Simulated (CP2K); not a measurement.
**SnH2SO (SMILES [OH][Sn][SH]): MNDO**

What is the energy change on altering one bond length of SnH2SO at MNDO? Input form: an ASE script.

The results are computed with CP2K 2026.2.

3 further runs of the same task are left out: 2 that didn't finish, 1 set aside as unsound or not needed.

## (1) The structure to begin with

The species is SnH2SO (5 atoms), meant as a singlet with charge 0. As SMILES, `[OH][Sn][SH]`. Geometry: a GFN2-xTB relaxation, a rough one for these elements and not checked as a minimum. This is one conformer, not always the lowest.

Bond lengths: O1–Sn2 2.013 Å, Sn2–S3 2.465 Å, O1–H4 0.954 Å, S3–H5 1.323 Å. Angles: O1–Sn2–S3 99.3°, Sn2–O1–H4 137.3°, Sn2–S3–H5 96.9°.

## (2) Energy and gradient at MNDO

Contents of job.py:

```python
import numpy as np
from ase import Atoms
from ase.calculators.cp2k import CP2K

atoms = Atoms(['O', 'Sn', 'S', 'H', 'H'],
              positions=[(-1.072680, -1.084990, -0.056800),
                         (-1.244700, 0.903990, -0.313470),
                         (1.109770, 1.554830, 0.018580),
                         (-0.377740, -1.708930, 0.139660),
                         (1.585350, 0.335100, 0.212030)])
atoms.set_cell([18.8, 19.3, 16.5])
atoms.center()
inp = """
&FORCE_EVAL
 METHOD Quickstep
 &DFT
  CHARGE 0
  MULTIPLICITY 1
  &QS
   METHOD MNDO
   EPS_DEFAULT 1.0E-10
   &SE
    &COULOMB
     CUTOFF [angstrom] 50
     RC_RANGE [angstrom] 0
    &END COULOMB
    &EXCHANGE
     CUTOFF [angstrom] 50
     RC_RANGE [angstrom] 0
    &END EXCHANGE
   &END SE
  &END QS
  &POISSON
   PERIODIC NONE
   POISSON_SOLVER ANALYTIC
  &END POISSON
  &SCF
   SCF_GUESS ATOMIC
   EPS_SCF 1.0E-06
   MAX_SCF 80
   ADDED_MOS 2
   &DIAGONALIZATION
    ALGORITHM STANDARD
   &END DIAGONALIZATION
   &MIXING
    METHOD DIRECT_P_MIXING
    ALPHA 0.4
   &END MIXING
  &END SCF
  &PRINT
   &MOMENTS
    PERIODIC F
    REFERENCE COM
    MAX_MOMENT 1
   &END MOMENTS
   &MO ON
    ENERGIES T
    OCCUPATION_NUMBERS T
    NDIGITS 6
    &EACH
     QS_SCF 0
    &END EACH
    ADD_LAST NUMERIC
   &END MO
   &HIRSHFELD OFF
   &END HIRSHFELD
  &END PRINT
 &END DFT
 &SUBSYS
 &END SUBSYS
&END FORCE_EVAL
"""
calc = CP2K(command="cp2k.psmp -s", label="mol", inp=inp, basis_set=None, basis_set_file=None, potential_file=None, pseudo_potential=None, xc=None, cutoff=None, max_scf=None, charge=None, uks=False,
            force_eval_method=None, print_level="LOW", poisson_solver=None, stress_tensor=False)
atoms.calc = calc
e = atoms.get_potential_energy()
f = atoms.get_forces()
print(f"energy = {e:.6f} eV")
print("forces (eV/angstrom):")
for s, v in zip(atoms.get_chemical_symbols(), f):
    print(f"{s:2s} {v[0]:10.5f} {v[1]:10.5f} {v[2]:10.5f}")
```

Started as:

```bash
OMP_NUM_THREADS=1 python job.py
```

Log:

```text
energy = -674.708425 eV
forces (eV/angstrom):
O     0.32842    1.43022   -0.10169
Sn    2.76009   -1.97396    0.70812
S    -2.29017   -1.76151   -0.21982
H    -0.78534    1.37890   -0.30072
H    -0.01299    0.92635   -0.08590
```

mol.out, cut to the lines that bear on the results:

```text
CP2K| version string:                                       CP2K version 2026.2
[...]
 GLOBAL| Method name                                                        CP2K
[...]
 GLOBAL| Run type                                                   ENERGY_FORCE
[...]
 *** WARNING in qs_kind_types.F:2264 :: Information provided in the input ***
 *** file regarding BASIS for KIND <O> will be ignored!                   ***
 *** WARNING in qs_kind_types.F:2264 :: Information provided in the input ***
 *** file regarding BASIS for KIND <Sn> will be ignored!                  ***
 *** WARNING in qs_kind_types.F:2264 :: Information provided in the input ***
 *** file regarding BASIS for KIND <S> will be ignored!                   ***
 *** WARNING in qs_kind_types.F:2264 :: Information provided in the input ***
 *** file regarding BASIS for KIND <H> will be ignored!                   ***
[...]
  *** SCF run converged in    17 steps ***
[...]
 SE_DIPOLE| Moment [Debye]          1.67003021       0.85179289       0.20388810
 SE_DIPOLE| Derivative [a.u.]       0.00000000       0.00000000       0.00000000
 ENERGY| Total FORCE_EVAL ( QS ) energy [hartree]            -24.795079453825121
[...]
```

Run time: 1.3 s. Hardware: 1 thread of Arm Neoverse N1, shared host; peak memory 0.14 GiB.

## (3) The distorted shape

Contents of calc.py:

```python
import numpy as np
from ase import Atoms
from ase.calculators.cp2k import CP2K

atoms = Atoms(['O', 'Sn', 'S', 'H', 'H'],
              positions=[(-1.012476, -1.781104, 0.033031),
                         (-1.244700, 0.903990, -0.313470),
                         (1.109770, 1.554830, 0.018580),
                         (-0.317536, -2.405044, 0.229491),
                         (1.585350, 0.335100, 0.212030)])
atoms.set_cell([18.8, 20.0, 16.5])
atoms.center()
template = """
&FORCE_EVAL
   METHOD Quickstep
   &DFT
      &QS
         METHOD MNDO
         EPS_DEFAULT 1.0E-10
         &SE
            &COULOMB
               CUTOFF [angstrom] 50
               RC_RANGE [angstrom] 0
            &END COULOMB
            &EXCHANGE
               CUTOFF [angstrom] 50
               RC_RANGE [angstrom] 0
            &END EXCHANGE
         &END SE
      &END QS
      &POISSON
         PERIODIC NONE
         POISSON_SOLVER ANALYTIC
      &END POISSON
      &SCF
         SCF_GUESS ATOMIC
         EPS_SCF 1.0E-06
         MAX_SCF 80
         ADDED_MOS 2
         &DIAGONALIZATION
            ALGORITHM STANDARD
         &END DIAGONALIZATION
         &MIXING
            METHOD DIRECT_P_MIXING
            ALPHA 0.4
         &END MIXING
      &END SCF
      &PRINT
         &MOMENTS
            PERIODIC F
            REFERENCE COM
            MAX_MOMENT 1
         &END MOMENTS
         &MO ON
            ENERGIES T
            OCCUPATION_NUMBERS T
            NDIGITS 6
            &EACH
               QS_SCF 0
            &END EACH
            ADD_LAST NUMERIC
         &END MO
         &HIRSHFELD OFF
         &END HIRSHFELD
      &END PRINT
   &END DFT
   &SUBSYS
   &END SUBSYS
&END FORCE_EVAL
"""
calculator = CP2K(command="cp2k.psmp -s", label="qs", inp=template, basis_set=None, basis_set_file=None, potential_file=None, pseudo_potential=None, xc=None, cutoff=None, max_scf=None, charge=None, uks=False,
            force_eval_method=None, print_level="LOW", poisson_solver=None, stress_tensor=False)
atoms.calc = calculator
e = atoms.get_potential_energy()
f = atoms.get_forces()
print(f"energy = {e:.6f} eV")
print("forces (eV/angstrom):")
for s, v in zip(atoms.get_chemical_symbols(), f):
    print(f"{s:2s} {v[0]:10.5f} {v[1]:10.5f} {v[2]:10.5f}")
```

Started as:

```bash
OMP_NUM_THREADS=1 python calc.py
```

Log:

```text
energy = -671.391561 eV
forces (eV/angstrom):
O    -0.34459    2.41319   -0.33803
Sn    3.41645   -3.07212    0.94913
S    -2.73040   -1.88692   -0.28292
H    -0.30615    1.65078   -0.24309
H    -0.03530    0.89508   -0.08509
```

qs.out, cut to the lines that bear on the results:

```text
CP2K| version string:                                       CP2K version 2026.2
[...]
 GLOBAL| Method name                                                        CP2K
[...]
 GLOBAL| Run type                                                   ENERGY_FORCE
[...]
 *** WARNING in qs_kind_types.F:2264 :: Information provided in the input ***
 *** file regarding BASIS for KIND <O> will be ignored!                   ***
 *** WARNING in qs_kind_types.F:2264 :: Information provided in the input ***
 *** file regarding BASIS for KIND <Sn> will be ignored!                  ***
 *** WARNING in qs_kind_types.F:2264 :: Information provided in the input ***
 *** file regarding BASIS for KIND <S> will be ignored!                   ***
 *** WARNING in qs_kind_types.F:2264 :: Information provided in the input ***
 *** file regarding BASIS for KIND <H> will be ignored!                   ***
[...]
  *** SCF run converged in    19 steps ***
[...]
 SE_DIPOLE| Moment [Debye]          1.48787646      -3.03409065       0.62103564
 SE_DIPOLE| Derivative [a.u.]       0.00000000       0.00000000       0.00000000
 ENERGY| Total FORCE_EVAL ( QS ) energy [hartree]            -24.673186941149996
[...]
```

It took 1.3 s on 1 thread of Arm Neoverse N1, shared host; peak memory 0.14 GiB.

## (4) What came out

Level: MNDO.

| quantity | value |
| --- | --- |
| first shape: total energy | -24.79508 Eh |
| first shape: dipole moment | 1.89 D |
| first shape: HOMO energy | -9.50 eV |
| first shape: LUMO energy | -1.05 eV |
| first shape: HOMO–LUMO gap | 8.45 eV |
| first shape: heat of formation | -36.4 kcal/mol |
| distorted shape: total energy | -24.67319 Eh |
| distorted shape: dipole moment | 3.44 D |
| distorted shape: HOMO energy | -8.93 eV |
| distorted shape: LUMO energy | -1.91 eV |
| distorted shape: HOMO–LUMO gap | 7.02 eV |
| distorted shape: heat of formation | 40.1 kcal/mol |
| energy change with the O1–Sn2 bond stretched from 2.013 to 2.717 Å | 3.317 eV |

What this shows: With the O1–Sn2 bond stretched from 2.013 to 2.717 Å the energy rises by 3.32 eV (76 kcal/mol). The first shape isn't relaxed at this level, so the change isn't measured from a minimum.
